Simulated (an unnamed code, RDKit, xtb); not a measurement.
# C3H10BOP: ranking a sample of isomers

Which of a sample of isomers of C3H10BOP is the most stable in the gas at 298.15 K, and what are its properties? The sample is small against all isomers, and the most stable one of this formula need not be in it.

Plan: many cheap relaxations first (GFN2-xTB), then density-functional screening, relaxation at B3LYP-D3(BJ)/def2-SVP, vibrations (at GFN2-xTB) and a final energy. The numbers are computed, not measured.

### Step 1. Drawing up candidates

Isomers were taken from a list of plausible structures; this is a sample, not all of them. That gives 6 candidates.

```
label               SMILES     spin
 c062   C=CCO[BH2-][P@H3+]  singlet
 c216               COCCBP  singlet
 c253             CCOB(C)P  singlet
 c368  [P@H3+][BH2-]OC1CC1  singlet
 c716             CC(C)OBP  singlet
 c996             CCB(P)OC  singlet
```

Candidates are built by distance geometry, with a force field where one applies, in up to four conformers (letters a to d).

### Step 2. First filter: tight binding

All 21 starts are relaxed the same way. One of them, c716a (taken from a list of plausible isomers, embedded by distance geometry and UFF), in full:

File start.xyz:

```xyz
16
c716a
C     -2.417815     0.442612     1.234730
C     -1.946947     0.461795    -0.193882
C     -2.291455     1.797795    -0.858545
B     -0.109517    -0.405367    -1.437045
O     -0.519825     0.262320    -0.244766
P     -0.021788    -2.341975    -1.612226
H     -2.189169    -0.528454     1.694973
H     -3.518823     0.575217     1.311201
H     -1.935009     1.241065     1.838183
H     -2.540554    -0.332646    -0.713182
H     -2.019480     1.834768    -1.924264
H     -1.758205     2.637491    -0.317494
H     -3.369364     1.949271    -0.777129
H      0.172691     0.268267    -2.392984
H     -0.737196    -2.537846    -0.349680
H     -1.202351    -2.407901    -2.423187
```

Started as:

```sh
xtb start.xyz --gfn 2 --opt
```

Log, shortened:

```text
* xtb version 6.7.1
[...]
          :  # basis functions                  40          :
[...]
          :  # electrons                        36          :
[...]
          :  Hamiltonian                  GFN2-xTB          :
[...]
          :  net charge                          0          :
          :  unpaired electrons                  0          :
[...]
   *** convergence criteria satisfied after 12 iterations ***
[...]
   *** GEOMETRY OPTIMIZATION CONVERGED AFTER 36 ITERATIONS ***
[...]
   *** convergence criteria satisfied after 3 iterations ***
[...]
         ::                     SUMMARY                     ::
         :::::::::::::::::::::::::::::::::::::::::::::::::::::
         :: total energy             -19.377694257654 Eh    ::
         :: gradient norm              0.000502246116 Eh/a0 ::
         :: HOMO-LUMO gap              4.232986842541 eV    ::
         ::.................................................::
         :: SCC energy               -19.587954044274 Eh    ::
         :: -> isotropic ES            0.041369235613 Eh    ::
         :: -> anisotropic ES          0.002727130201 Eh    ::
         :: -> anisotropic XC          0.007003835297 Eh    ::
         :: -> dispersion             -0.009849773057 Eh    ::
         :: repulsion energy           0.210259786620 Eh    ::
         :: add. restraining           0.000000000000 Eh    ::
         :: total charge              -0.000000000000 e     ::
         :::::::::::::::::::::::::::::::::::::::::::::::::::::
[...]
        18        2.0000           -0.3718054             -10.1173 (HOMO)
        19                         -0.2162460              -5.8844 (LUMO)
[...]
     #   Z          covCN         q      C6AA      α(0)
     1   6          3.752    -0.117    22.797     6.809
     2   6          3.734     0.119    18.713     6.174
     3   6          3.753    -0.116    22.779     6.806
     4   5          2.689     0.345    16.510     6.823
     5   8          1.641    -0.300    19.015     5.886
     6  15          2.909    -0.279   173.372    23.658
     7   1          0.925     0.060     2.202     2.321
     8   1          0.925     0.050     2.322     2.383
     9   1          0.925     0.053     2.281     2.362
    10   1          0.923     0.028     2.616     2.529
    11   1          0.925     0.052     2.301     2.372
    12   1          0.925     0.057     2.235     2.338
    13   1          0.925     0.047     2.356     2.400
    14   1          0.937    -0.096     5.422     3.640
[...]
     #   Z sym  total        # sym  WBO       # sym  WBO       # sym  WBO
 ---------------------------------------------------------------------------
     1   6      3.994 --     2      1.000     9      0.985     8      0.984
                             7      0.971
     2   6      3.941 --     3      1.004     1      1.000    10      0.953
                             5      0.941
     3   6      3.993 --     2      1.004    11      0.985    13      0.985
                            12      0.984
     4   5      3.364 --     5      1.356     6      0.983    14      0.945
     5   8      2.385 --     4      1.356     2      0.941
     6  15      2.993 --     4      0.983    16      0.962    15      0.958
     7   1      0.996 --     1      0.971
     8   1      0.998 --     1      0.984
     9   1      0.997 --     1      0.985
    10   1      0.999 --     2      0.953
[...]
molecular dipole:
                 x           y           z       tot (Debye)
 q only:       -0.626       0.526       0.163
   full:       -0.748       0.661      -0.076       2.545
molecular quadrupole (traceless):
[...]
          | TOTAL ENERGY              -19.377694257654 Eh   |
          | GRADIENT NORM               0.000502246116 Eh/α |
          | HOMO-LUMO GAP               4.232986842541 eV   |
           -------------------------------------------------
[...]
```

### Step 3. Distinct minima at GFN2-xTB

21 of the 21 relaxations converged; 3 ended on a minimum already found. 18 distinct structures remain:

```
label  start         SMILES after     spin  energy (kcal/mol)        note
c716a  drawn             CC(C)OBP  singlet                0.0            
c716d  drawn             CC(C)OBP  singlet                0.6            
c716b  drawn             CC(C)OBP  singlet                1.2            
c716c  drawn             CC(C)OBP  singlet                2.1            
c253c  drawn             CCOB(C)P  singlet                6.6            
c253a  drawn             CCOB(C)P  singlet                6.9            
c253d  drawn             CCOB(C)P  singlet                7.0            
c996b  drawn             CCB(P)OC  singlet               10.9            
c996d  drawn             CCB(P)OC  singlet               11.4            
c996a  drawn             CCB(P)OC  singlet               11.7            
c368b  drawn            BOC1CC1.P  singlet               20.7  fell apart
c062c  drawn             BOCC=C.P  singlet               27.8  fell apart
c062b  drawn             BOCC=C.P  singlet               28.1  fell apart
c368a  drawn  [P@H3+][BH2-]OC1CC1  singlet               29.8            
c216d  drawn               COCCBP  singlet               43.3            
c216b  drawn               COCCBP  singlet               44.8            
c216a  drawn               COCCBP  singlet               46.1            
c216c  drawn               COCCBP  singlet               46.6
```

### Step 4. Screening with a density functional

A choice of the minima (the low ones first, few conformers of a pattern, up to a cap) and the lowest that fell apart get a single point at r2SCAN-D4/def2-SVP on the tight-binding geometry, and one at HF/STO-3G for comparison. The lowest singlets are also tried as triplets at the same geometry (label ending in t). Within 30 kcal/mol but not screened, among others: c716b, c716c, c253d, c996a. The first, c716a:

File input.yaml:

```yaml
crystal:
  periodic: [false, false, false]
  atoms:
    - symbol: C
      position_ang: [-2.041123, 0.346028, 1.062456]
    - symbol: C
      position_ang: [-2.097099, 0.620039, -0.437210]
    - symbol: C
      position_ang: [-2.683657, 1.995400, -0.740758]
    - symbol: B
      position_ang: [-0.066397, -0.504786, -1.220478]
    - symbol: O
      position_ang: [-0.788684, 0.572015, -0.989699]
    - symbol: P
      position_ang: [-0.579865, -2.316662, -0.815354]
    - symbol: H
      position_ang: [-1.604017, -0.635493, 1.243373]
    - symbol: H
      position_ang: [-3.042083, 0.368283, 1.484244]
    - symbol: H
      position_ang: [-1.428356, 1.097871, 1.554548]
    - symbol: H
      position_ang: [-2.712371, -0.156752, -0.918841]
    - symbol: H
      position_ang: [-2.694280, 2.169872, -1.813443]
    - symbol: H
      position_ang: [-2.077763, 2.766326, -0.271389]
    - symbol: H
      position_ang: [-3.699481, 2.059092, -0.360975]
    - symbol: H
      position_ang: [1.008568, -0.303818, -1.649436]
    - symbol: H
      position_ang: [-1.858045, -2.273622, -1.342209]
    - symbol: H
      position_ang: [-0.040153, -2.887380, -1.950127]
basis:
  gaussian:
    orbitals: def2-SVP
magnetization:
  spin_polarized: false
  initial_magnetization: 0
hamiltonian:
  xc: {name: r2SCAN}
  dispersion: d4
scf:
  lower_state_search: off
```

Started as:

```sh
dft run input.yaml --threads 4 --pin off --max-ram 7830MiB --events-out events.jsonl --progress --plain --runs-dir runs
```

Log, shortened:

```text
Warning: RAYON_NUM_THREADS=4 ignored (pool sized by the plan → 4); use --threads N
Functional definition: r2SCAN
  name "r2SCAN"
[...]
1558 factors; their error is unknown
[...]
mean field -15275.64472921 eV, -561.3695895945 hartree, gradient 4.7e-6 eV, S^2 0.000000; 0 other end points of the search recorded, 0 dependent functions left out
reference -15275.64474096 eV, -561.3695900265 hartree; 28, 28 occupied and 110, 110 virtual orbitals, 1558 factors
Total energy: -15275.73934875 eV, -561.3730667985 hartree
Checks for a lower state left out: stability, starts, cluster_reference, orbital_swaps, neighbouring_geometries, increment
```

Run time: 1.9 s. Hardware: 4 threads of Arm Neoverse V1, shared host; peak memory 0.18 GiB.

Relative energies in kcal/mol, each column from its lowest structure that stays in one piece:

```
 label               SMILES     spin  GFN2-xTB  HF/STO-3G  r2SCAN-D4/def2-SVP
 c253c             CCOB(C)P  singlet       6.6        0.5                 0.0
 c253a             CCOB(C)P  singlet       6.9        0.0                 1.0
 c996d             CCB(P)OC  singlet      11.4        5.4                 6.7
 c996b             CCB(P)OC  singlet      10.9        4.9                 6.9
 c716d             CC(C)OBP  singlet       0.6        4.8                 8.4
 c716a             CC(C)OBP  singlet       0.0        7.0                 9.0
 c368b            BOC1CC1.P  singlet      20.7       71.0                60.3
 c368a  [P@H3+][BH2-]OC1CC1  singlet      29.8       82.5                63.7
c253ct             CCOB(C)P  triplet         –          –               111.6
c996dt             CCB(P)OC  triplet         –          –               116.9
```

Measured from c253c, GFN2-xTB misplaces c368a by 40 kcal/mol against r2SCAN-D4/def2-SVP, so minima dropped on its energies alone could hide the lowest isomer.

### Step 5. A second chance for lost patterns

Some ordinary bonding patterns rearranged or fell apart under GFN2-xTB. Their starts are relaxed at r2SCAN-D4/def2-SVP instead (label ending in r). The first, c062ar:

File input.yaml:

```yaml
crystal:
  periodic: [false, false, false]
  atoms:
    - {symbol: C, position_ang: [3.691089, -0.038054, -1.916150]}
    - {symbol: C, position_ang: [2.613287, -0.554230, -1.401773]}
    - {symbol: C, position_ang: [1.817424, 0.203025, -0.355079]}
    - {symbol: B, position_ang: [-0.153903, 0.100403, 0.980041]}
    - {symbol: O, position_ang: [0.635519, -0.613538, -0.007599]}
    - {symbol: P, position_ang: [-1.640058, -0.894254, 1.426022]}
    - {symbol: H, position_ang: [4.269703, -0.623211, -2.640224]}
    - {symbol: H, position_ang: [4.074448, 0.899001, -1.575760]}
    - {symbol: H, position_ang: [2.217097, -1.527292, -1.766891]}
    - {symbol: H, position_ang: [2.466502, 0.334450, 0.512912]}
    - {symbol: H, position_ang: [1.436452, 1.186007, -0.776970]}
    - {symbol: H, position_ang: [-0.530838, 1.177552, 0.581635]}
    - {symbol: H, position_ang: [0.488938, 0.283093, 2.028445]}
    - {symbol: H, position_ang: [-1.268276, -2.127846, 1.917349]}
    - {symbol: H, position_ang: [-2.465370, -1.071039, 0.298903]}
    - {symbol: H, position_ang: [-2.443174, -0.191760, 2.467930]}
basis:
  gaussian: {orbitals: def2-SVP}
scf: {lower_state_search: off}
relax: {f_tol: 0.01}
hamiltonian: {xc: {name: r2SCAN}, dispersion: d4}
```

Started as:

```sh
dft run input.yaml --threads 4 --pin off --max-ram 7830MiB --events-out events.jsonl --progress --plain --runs-dir runs
```

Log, shortened:

```text
Warning: RAYON_NUM_THREADS=4 ignored (pool sized by the plan → 4); use --threads N
[...]
Functional definition: r2SCAN
  name "r2SCAN"
[...]
1558 factors; their error is unknown
[...]
mean field -15272.96696701 eV, -561.2711836486 hartree, gradient 4.2e-6 eV, S^2 0.000000; 0 other end points of the search recorded, 0 dependent functions left out
[...]
reference -15272.96697991 eV, -561.2711841228 hartree; 28, 28 occupied and 110, 110 virtual orbitals, 1558 factors
relax step   1: F+E_penalty+E_count = -15273.05290138 eV  Δ(F+E_penalty+E_count) = +0.000e0 eV  max|allowed force component| = 2.461e0 eV/Å  Δτ_max = 0.0000 Å  (20 SCF iters, accepted)
[...]
relax step  10: F+E_penalty+E_count = -15273.74232620 eV  Δ(F+E_penalty+E_count) = -1.085e-4 eV  max|allowed force component| = 1.103e-2 eV/Å  Δτ_max = 0.0070 Å  (14 SCF iters, accepted)
[...]
Atom 7 at     3.371122     0.982373    -2.470559 Å, force     0.002598    -0.000531     0.001511 eV/Å
Atom 8 at     2.873594    -1.658585    -0.927541 Å, force     0.000875     0.001589     0.002886 eV/Å
Atom 9 at     2.601781     0.310083     0.778237 Å, force    -0.001128    -0.001858     0.000005 eV/Å
Atom 10 at     1.870430     1.250696    -0.546237 Å, force    -0.000544    -0.000202    -0.000463 eV/Å
Atom 11 at    -0.531142     1.312036     0.781008 Å, force     0.000717    -0.001102     0.000049 eV/Å
Atom 12 at     0.366313     0.198799     2.245038 Å, force    -0.000638    -0.000314    -0.000956 eV/Å
Atom 13 at    -1.603700    -2.226032     1.660645 Å, force     0.000112    -0.000452     0.000013 eV/Å
Atom 14 at    -2.532303    -1.032627     0.111448 Å, force     0.000509     0.000171    -0.000769 eV/Å
Atom 15 at    -2.588485    -0.354069     2.180765 Å, force    -0.000503    -0.000284    -0.000328 eV/Å
Dipole moment:    -0.701235    -0.354923     0.191701 e Å
Checks for a lower state left out: stability, starts, cluster_reference, orbital_swaps, neighbouring_geometries, increment
```

It took 72 s on 4 threads of Arm Neoverse V1, shared host; peak memory 0.19 GiB.

Energies at r2SCAN-D4/def2-SVP after that relaxation, from the lowest structure of the screen (which was not relaxed at this level):

```
 label              SMILES     spin  energy (kcal/mol)
c062ar  C=CCO[BH2-][P@H3+]  singlet               53.8
```

### Step 6. Refinement at B3LYP-D3(BJ)/def2-SVP

3 candidates are relaxed at B3LYP-D3(BJ)/def2-SVP (chosen among the lowest in one piece, one conformer a pattern). The first, c253c:

File input.yaml:

```yaml
crystal:
  periodic: [false, false, false]
  atoms:
    - symbol: C
      position_ang: [0.308952, 1.544153, -0.373674]
    - symbol: C
      position_ang: [-1.061891, 1.149297, 0.160497]
    - symbol: C
      position_ang: [-3.190694, -0.635016, -2.511451]
    - symbol: B
      position_ang: [-2.204175, -0.447069, -1.282005]
    - symbol: O
      position_ang: [-1.922372, 0.789017, -0.898293]
    - symbol: P
      position_ang: [-1.530973, -2.010367, -0.333819]
    - symbol: H
      position_ang: [0.774796, 0.695390, -0.869788]
    - symbol: H
      position_ang: [0.945558, 1.869099, 0.444468]
    - symbol: H
      position_ang: [0.208845, 2.353959, -1.092454]
    - symbol: H
      position_ang: [-1.528786, 1.997086, 0.673321]
    - symbol: H
      position_ang: [-0.966552, 0.311622, 0.867568]
    - symbol: H
      position_ang: [-3.695982, 0.290364, -2.773686]
    - symbol: H
      position_ang: [-3.945683, -1.392617, -2.307073]
    - symbol: H
      position_ang: [-2.643802, -0.969899, -3.392501]
    - symbol: H
      position_ang: [-1.707011, -2.901198, -1.373153]
    - symbol: H
      position_ang: [-0.195973, -1.808457, -0.639168]
basis:
  gaussian:
    orbitals: def2-SVP
scf:
  lower_state_search: "off"
relax:
  f_tol: 0.006
hamiltonian:
  xc: {name: B3LYP}
  dispersion: d3bj
```

Started as:

```sh
dft run input.yaml --threads 4 --pin off --max-ram 7830MiB --events-out events.jsonl --progress --plain --runs-dir runs
```

Log, shortened:

```text
Warning: RAYON_NUM_THREADS=4 ignored (pool sized by the plan → 4); use --threads N
[...]
Functional definition: B3LYP
  name "B3LYP"
[...]
1529 factors; integrals over basis functions are off by at most 2.8e-4 eV
[...]
mean field -15281.11321934 eV, -561.5705529002 hartree, gradient 5.8e-6 eV, S^2 0.000000; 0 other end points of the search recorded, 0 dependent functions left out
[...]
reference -15281.11349109 eV, -561.5705628867 hartree; 28, 28 occupied and 110, 110 virtual orbitals, 1529 factors
relax step   1: F+E_penalty+E_count = -15281.72087633 eV  Δ(F+E_penalty+E_count) = +0.000e0 eV  max|allowed force component| = 1.016e0 eV/Å  Δτ_max = 0.0000 Å  (15 SCF iters, accepted)
[...]
relax step   4: F+E_penalty+E_count = -15281.82861841 eV  Δ(F+E_penalty+E_count) = -1.964e-3 eV  max|allowed force component| = 9.747e-2 eV/Å  Δτ_max = 0.0603 Å  (20 SCF iters, accepted)
[...]
Atom 7 at     0.977354     1.816879     0.430365 Å, force     0.000194     0.000150    -0.000143 eV/Å
Atom 8 at     0.253908     2.298692    -1.130500 Å, force     0.000086    -0.000082     0.000028 eV/Å
Atom 9 at    -1.500750     2.031811     0.659009 Å, force     0.000195     0.000230     0.000044 eV/Å
Atom 10 at    -1.012886     0.340287     0.894510 Å, force     0.000434     0.000462    -0.000431 eV/Å
Atom 11 at    -3.799984     0.300240    -2.725816 Å, force     0.000102    -0.000752     0.000205 eV/Å
Atom 12 at    -3.959192    -1.446515    -2.340591 Å, force     0.000426     0.000517    -0.000232 eV/Å
Atom 13 at    -2.675472    -0.899018    -3.418894 Å, force    -0.000184     0.000443     0.001612 eV/Å
Atom 14 at    -1.506139    -2.880316    -1.498800 Å, force    -0.000513     0.000571     0.000149 eV/Å
Atom 15 at    -0.162459    -1.702075    -0.379840 Å, force    -0.000732     0.000511     0.000352 eV/Å
Dipole moment:     0.233686     0.193977     0.007162 e Å
Checks for a lower state left out: stability, starts, cluster_reference, orbital_swaps, neighbouring_geometries, increment
```

Wall time 29 s (4 threads of Arm Neoverse V1, shared host); peak memory 0.34 GiB.

Energy change by step (eV): 0.0000, -0.0919, -0.1058, -0.1077, -0.1090, -0.1097, -0.0026, -0.1099, -0.1099, -0.1100, -0.1100, -0.1100, -0.1101, -0.1101.

After the run. Bond lengths: C1–C2 1.519 Å, C3–B4 1.575 Å, C2–O5 1.422 Å, B4–O5 1.353 Å, B4–P6 1.957 Å, C1–H7 1.101 Å, C1–H8 1.101 Å, C1–H9 1.101 Å, C2–H10 1.102 Å, C2–H11 1.105 Å, C3–H12 1.101 Å, C3–H13 1.103 Å, C3–H14 1.106 Å, P6–H15 1.425 Å, P6–H16 1.426 Å. Some angles: C1–C2–O5 111.1°, C3–B4–O5 118.0°, C3–B4–P6 120.1°, O5–B4–P6 121.8°, C2–O5–B4 125.6°, C1–C2–H10 110.4°, C1–C2–H11 111.0°, O5–C2–H10 106.6°, O5–C2–H11 110.3°, C2–C1–H7 111.0°.

### Step 7. The relaxed candidates

```
label     spin  r2SCAN-D4/def2-SVP (kcal/mol)  B3LYP-D3(BJ)/def2-SVP, relaxed (kcal/mol)  time
c253c  singlet                            0.0                                        0.0  29 s
c996d  singlet                            6.7                                        5.8  43 s
c716d  singlet                            8.4                                        7.6  19 s
```

c253c: Bond lengths: C1–C2 1.519 Å, C3–B4 1.575 Å, C2–O5 1.422 Å, B4–O5 1.353 Å, B4–P6 1.957 Å, C1–H7 1.101 Å, C1–H8 1.101 Å, C1–H9 1.101 Å, C2–H10 1.102 Å, C2–H11 1.105 Å, C3–H12 1.101 Å, C3–H13 1.103 Å, C3–H14 1.106 Å, P6–H15 1.425 Å, P6–H16 1.426 Å. Some angles: C1–C2–O5 111.1°, C3–B4–O5 118.0°, C3–B4–P6 120.1°, O5–B4–P6 121.8°, C2–O5–B4 125.6°, C1–C2–H10 110.4°, C1–C2–H11 111.0°, O5–C2–H10 106.6°, O5–C2–H11 110.3°, C2–C1–H7 111.0°.

c996d: Bond lengths: C1–C2 1.541 Å, C2–B4 1.579 Å, C3–O5 1.414 Å, B4–O5 1.354 Å, B4–P6 1.950 Å, C1–H7 1.103 Å, C1–H8 1.102 Å, C1–H9 1.102 Å, C2–H10 1.104 Å, C2–H11 1.104 Å, P6–H12 1.424 Å, P6–H13 1.427 Å, C3–H14 1.100 Å, C3–H15 1.103 Å, C3–H16 1.104 Å. Some angles: C1–C2–B4 111.4°, C2–B4–O5 117.7°, C2–B4–P6 120.9°, O5–B4–P6 121.3°, C3–O5–B4 124.6°, C1–C2–H10 109.1°, C1–C2–H11 109.5°, B4–C2–H10 110.5°, B4–C2–H11 109.1°, C2–C1–H7 111.5°.

c716d: Bond lengths: C1–C2 1.522 Å, C2–C3 1.522 Å, C2–O5 1.437 Å, B4–O5 1.342 Å, B4–P6 1.927 Å, C1–H7 1.101 Å, C1–H8 1.101 Å, C1–H9 1.101 Å, C2–H10 1.105 Å, C3–H11 1.100 Å, C3–H12 1.101 Å, C3–H13 1.101 Å, B4–H14 1.214 Å, P6–H15 1.425 Å, P6–H16 1.426 Å. Some angles: C1–C2–C3 113.1°, C1–C2–O5 108.3°, C3–C2–O5 108.2°, C2–O5–B4 123.7°, O5–B4–P6 119.5°, C1–C2–H10 109.5°, C3–C2–H10 109.6°, O5–C2–H10 108.0°, C2–C1–H7 110.8°, C2–C1–H8 110.3°.

(Part 1 of 2 ends here.)
